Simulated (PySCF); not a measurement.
# C4H8O4Ti (+3): ligand-field states

Aim: compute the ligand-field states of C4H8O4Ti (+3).

Computed with PySCF 2.14.0 and routines of our own; the level stands in each step. Atoms count from 0.

### 1 The system as given

17 atoms, charge 3, states of the metal's open shell are computed; geometry from: model geometry, bond lengths from ionic radii.

### 2 Ligand-field states: state-averaged CASSCF

What the job is given:

```
{"job": {"kind": "lf", "basis": {"metal": "x2c-TZVPall", "ligand": "x2c-SVPall"}, "nevpt": true}, "charge": 3, "metal": "Ti", "open_shell": "d1"}
Ti     0.000000     0.000000     0.000000
O      1.125833     1.125833     1.125833
C      1.155532     2.216193     1.685863
H      2.051081     2.475345     2.263214
H      0.348848     2.965143     1.656996
O     -1.125833    -1.125833     1.125833
C     -1.155532    -2.216193     1.685863
H     -2.051081    -2.475345     2.263214
H     -0.348848    -2.965143     1.656996
O     -1.125833     1.125833    -1.125833
C     -2.216193     1.155532    -1.685863
H     -2.475345     2.051081    -2.263214
H     -2.965143     0.348848    -1.656996
O      1.125833    -1.125833    -1.125833
C      2.216193    -1.155532    -1.685863
H      2.475345    -2.051081    -2.263214
H      2.965143    -0.348848    -1.656996
```

With the program's defaults for keys left out, this is: state-averaged CASSCF of the metal d shell, SC-NEVPT2 on the averaged canonical orbitals, state-interaction spin-orbit coupling.

The run is started by

```bash
> OMP_NUM_THREADS=1 python lf_run.py task.json out
```

This one command runs all jobs of the session in turn.

The program printed:

```text
basis functions 200, electrons 83, active (1e, 5o)
stage 1: DIIS on the effective Fock matrix, level shift 0.30
cycle   1  E = -1302.4364016182  dE = -1.302e+03  max|g| = 3.173e+00
cycle   2  E = -1305.5692647409  dE = -3.133e+00  max|g| = 1.145e+00
cycle   3  E = -1304.7046372662  dE =  8.646e-01  max|g| = 2.202e+00
cycle   4  E = -1307.0706662704  dE = -2.366e+00  max|g| = 4.060e-01
cycle   5  E = -1307.2203963370  dE = -1.497e-01  max|g| = 1.653e-01
cycle   6  E = -1307.2439159216  dE = -2.352e-02  max|g| = 7.069e-02
cycle   7  E = -1307.2535562583  dE = -9.640e-03  max|g| = 2.410e-02
cycle   8  E = -1307.2537565929  dE = -2.003e-04  max|g| = 3.879e-02
cycle   9  E = -1307.2549602312  dE = -1.204e-03  max|g| = 1.638e-02
cycle  10  E = -1307.2552313255  dE = -2.711e-04  max|g| = 1.259e-02
cycle  11  E = -1307.2553179718  dE = -8.665e-05  max|g| = 1.152e-02
cycle  12  E = -1307.2553619111  dE = -4.394e-05  max|g| = 1.082e-02
cycle  13  E = -1307.2553974314  dE = -3.552e-05  max|g| = 7.494e-03
cycle  14  E = -1307.2554196005  dE = -2.217e-05  max|g| = 6.803e-03
cycle  15  E = -1307.2554250702  dE = -5.470e-06  max|g| = 6.299e-03
cycle  16  E = -1307.2554343591  dE = -9.289e-06  max|g| = 5.533e-03
cycle  17  E = -1307.2554377974  dE = -3.438e-06  max|g| = 4.986e-03
cycle  18  E = -1307.2554438513  dE = -6.054e-06  max|g| = 4.027e-03
cycle  19  E = -1307.2554473027  dE = -3.451e-06  max|g| = 3.223e-03
cycle  20  E = -1307.2554497581  dE = -2.455e-06  max|g| = 3.181e-03
cycle  21  E = -1307.2554513779  dE = -1.620e-06  max|g| = 2.913e-03
cycle  22  E = -1307.2554519257  dE = -5.478e-07  max|g| = 2.886e-03
cycle  23  E = -1307.2554524283  dE = -5.026e-07  max|g| = 2.481e-03
cycle  24  E = -1307.2554527912  dE = -3.628e-07  max|g| = 2.421e-03
cycle  25  E = -1307.2554531061  dE = -3.149e-07  max|g| = 2.329e-03
cycle  26  E = -1307.2554534426  dE = -3.365e-07  max|g| = 2.299e-03
stage 2: quasi-Newton rotations from the point of smallest gradient
cycle  28  E = -1307.2554580483  dE = -4.606e-06  max|g| = 3.982e-04
cycle  29  E = -1307.2554586671  dE = -6.189e-07  max|g| = 2.187e-04
cycle  30  E = -1307.2554587316  dE = -6.449e-08  max|g| = 3.911e-05
cycle  31  E = -1307.2554587395  dE = -7.926e-09  max|g| = 2.178e-05
cycle  32  E = -1307.2554587407  dE = -1.191e-09  max|g| = 3.826e-06
converged average energy = -1307.2554587407

 mult deg   label        CASSCF/cm-1   NEVPT2/cm-1
   2   1   2A                  0.0           0.0
   2   1   2B                801.6        1619.8
   2   1   2B               8406.9        9200.0
   2   2   2E               8268.0        9275.4

spin-orbit levels / cm-1
      0.00  x2  2A 1.00
   1619.14  x2  2B 1.00
   9172.71  x2  2B 0.83 2E 0.17
   9229.22  x2  2E 1.00
   9364.34  x2  2E 0.83 2B 0.17
```

Run time: 38 s. Hardware: 1 thread of Arm Neoverse N1, shared host; peak memory 0.51 GiB.

In short:

| quantity | value |
| --- | --- |
| spin-orbit constant ζ | 129 cm⁻¹ |

Powder susceptibility:

| T (K) | χT (cm³ K/mol) | μ(eff) |
| --- | --- | --- |
| 2 | 0.357 | 1.69 |
| 5 | 0.357 | 1.69 |
| 10 | 0.358 | 1.69 |
| 20 | 0.358 | 1.69 |
| 30 | 0.359 | 1.70 |
| 50 | 0.361 | 1.70 |
| 75 | 0.363 | 1.70 |
| 100 | 0.365 | 1.71 |
| 150 | 0.370 | 1.72 |
| 200 | 0.374 | 1.73 |
| 250 | 0.379 | 1.74 |
| 300 | 0.383 | 1.75 |

### 3 Ligand-field states: state-averaged CASSCF (freeze False)

Settings changed since step 2:

```diff
@@ -1,2 +1,2 @@
-{"job": {"kind": "lf", "basis": {"metal": "x2c-TZVPall", "ligand": "x2c-SVPall"}, "nevpt": true}, "charge": 3, "metal": "Ti", "open_shell": "d1"}
+{"job": {"kind": "lf", "basis": {"metal": "x2c-TZVPall", "ligand": "x2c-SVPall"}, "nevpt": true, "freeze": false}, "charge": 3, "metal": "Ti", "open_shell": "d1"}
 Ti     0.000000     0.000000     0.000000
```

Method: state-averaged CASSCF of the metal d shell, SC-NEVPT2 on the averaged canonical orbitals, state-interaction spin-orbit coupling.

The program printed:

```text
basis functions 200, electrons 83, active (1e, 5o)
stage 1: DIIS on the effective Fock matrix, level shift 0.30
cycle   1  E = -1302.4364016182  dE = -1.302e+03  max|g| = 3.173e+00
cycle   2  E = -1305.5692647409  dE = -3.133e+00  max|g| = 1.145e+00
cycle   3  E = -1304.7046372662  dE =  8.646e-01  max|g| = 2.202e+00
cycle   4  E = -1307.0706662704  dE = -2.366e+00  max|g| = 4.060e-01
cycle   5  E = -1307.2203963370  dE = -1.497e-01  max|g| = 1.653e-01
cycle   6  E = -1307.2439159216  dE = -2.352e-02  max|g| = 7.069e-02
cycle   7  E = -1307.2535562583  dE = -9.640e-03  max|g| = 2.410e-02
cycle   8  E = -1307.2537565929  dE = -2.003e-04  max|g| = 3.879e-02
cycle   9  E = -1307.2549602312  dE = -1.204e-03  max|g| = 1.638e-02
cycle  10  E = -1307.2552313255  dE = -2.711e-04  max|g| = 1.259e-02
cycle  11  E = -1307.2553179718  dE = -8.665e-05  max|g| = 1.152e-02
cycle  12  E = -1307.2553619111  dE = -4.394e-05  max|g| = 1.082e-02
cycle  13  E = -1307.2553974314  dE = -3.552e-05  max|g| = 7.494e-03
cycle  14  E = -1307.2554196005  dE = -2.217e-05  max|g| = 6.803e-03
cycle  15  E = -1307.2554250702  dE = -5.470e-06  max|g| = 6.299e-03
cycle  16  E = -1307.2554343591  dE = -9.289e-06  max|g| = 5.533e-03
cycle  17  E = -1307.2554377974  dE = -3.438e-06  max|g| = 4.986e-03
cycle  18  E = -1307.2554438513  dE = -6.054e-06  max|g| = 4.027e-03
cycle  19  E = -1307.2554473027  dE = -3.451e-06  max|g| = 3.223e-03
cycle  20  E = -1307.2554497581  dE = -2.455e-06  max|g| = 3.181e-03
cycle  21  E = -1307.2554513779  dE = -1.620e-06  max|g| = 2.913e-03
cycle  22  E = -1307.2554519257  dE = -5.478e-07  max|g| = 2.886e-03
cycle  23  E = -1307.2554524283  dE = -5.026e-07  max|g| = 2.481e-03
cycle  24  E = -1307.2554527912  dE = -3.628e-07  max|g| = 2.421e-03
cycle  25  E = -1307.2554531061  dE = -3.149e-07  max|g| = 2.329e-03
cycle  26  E = -1307.2554534426  dE = -3.365e-07  max|g| = 2.299e-03
stage 2: quasi-Newton rotations from the point of smallest gradient
cycle  28  E = -1307.2554580483  dE = -4.606e-06  max|g| = 3.982e-04
cycle  29  E = -1307.2554586671  dE = -6.189e-07  max|g| = 2.187e-04
cycle  30  E = -1307.2554587316  dE = -6.449e-08  max|g| = 3.911e-05
cycle  31  E = -1307.2554587395  dE = -7.926e-09  max|g| = 2.178e-05
cycle  32  E = -1307.2554587407  dE = -1.191e-09  max|g| = 3.826e-06
converged average energy = -1307.2554587407

 mult deg   label        CASSCF/cm-1   NEVPT2/cm-1
   2   1   2A                  0.0           0.0
   2   1   2B                801.6        1625.1
   2   1   2B               8406.9        9201.8
   2   2   2E               8268.0        9279.8

spin-orbit levels / cm-1
      0.00  x2  2A 1.00
   1624.48  x2  2B 1.00
   9174.92  x2  2B 0.83 2E 0.17
   9233.62  x2  2E 1.00
   9368.30  x2  2E 0.83 2B 0.17
```

Run time: 38 s. Hardware: 1 thread of Arm Neoverse N1, shared host; peak memory 0.53 GiB.

Key values:

```
             quantity     value
spin-orbit constant ζ  129 cm⁻¹
```

Powder susceptibility:

```
T (K)  χT (cm³ K/mol)  μ(eff)
    2           0.357    1.69
   20           0.358    1.69
  100           0.365    1.71
  300           0.383    1.75
```

### 4 The runs side by side

From the NEVPT2 states (cm⁻¹; the spread is that of the fitted one-electron ligand-field levels):

```
step       setting  ground state  next state  orbital spread    ζ  μ(eff), 300 K
   2      as given            2A  2B at 1620            9275  129           1.75
   3  freeze False            2A  2B at 1625            9280  129           1.75
```

### 5 What came out

| quantity | value |
| --- | --- |
| spin-orbit constant ζ (step 2, state-averaged CASSCF) | 129 cm⁻¹ |
| ground multiplicity, μ(eff) at 300 K (step 2, 4 donors at 1.95 Å) | 2, 1.75 μB |
| ground multiplicity, μ(eff) at 300 K (step 3, 4 donors at 1.95 Å) | 2, 1.75 μB |

In words: In step 2, χT goes from 0.36 at 2 K to 0.38 cm³ K/mol at 300 K: nearly flat, so one level governs the whole range.
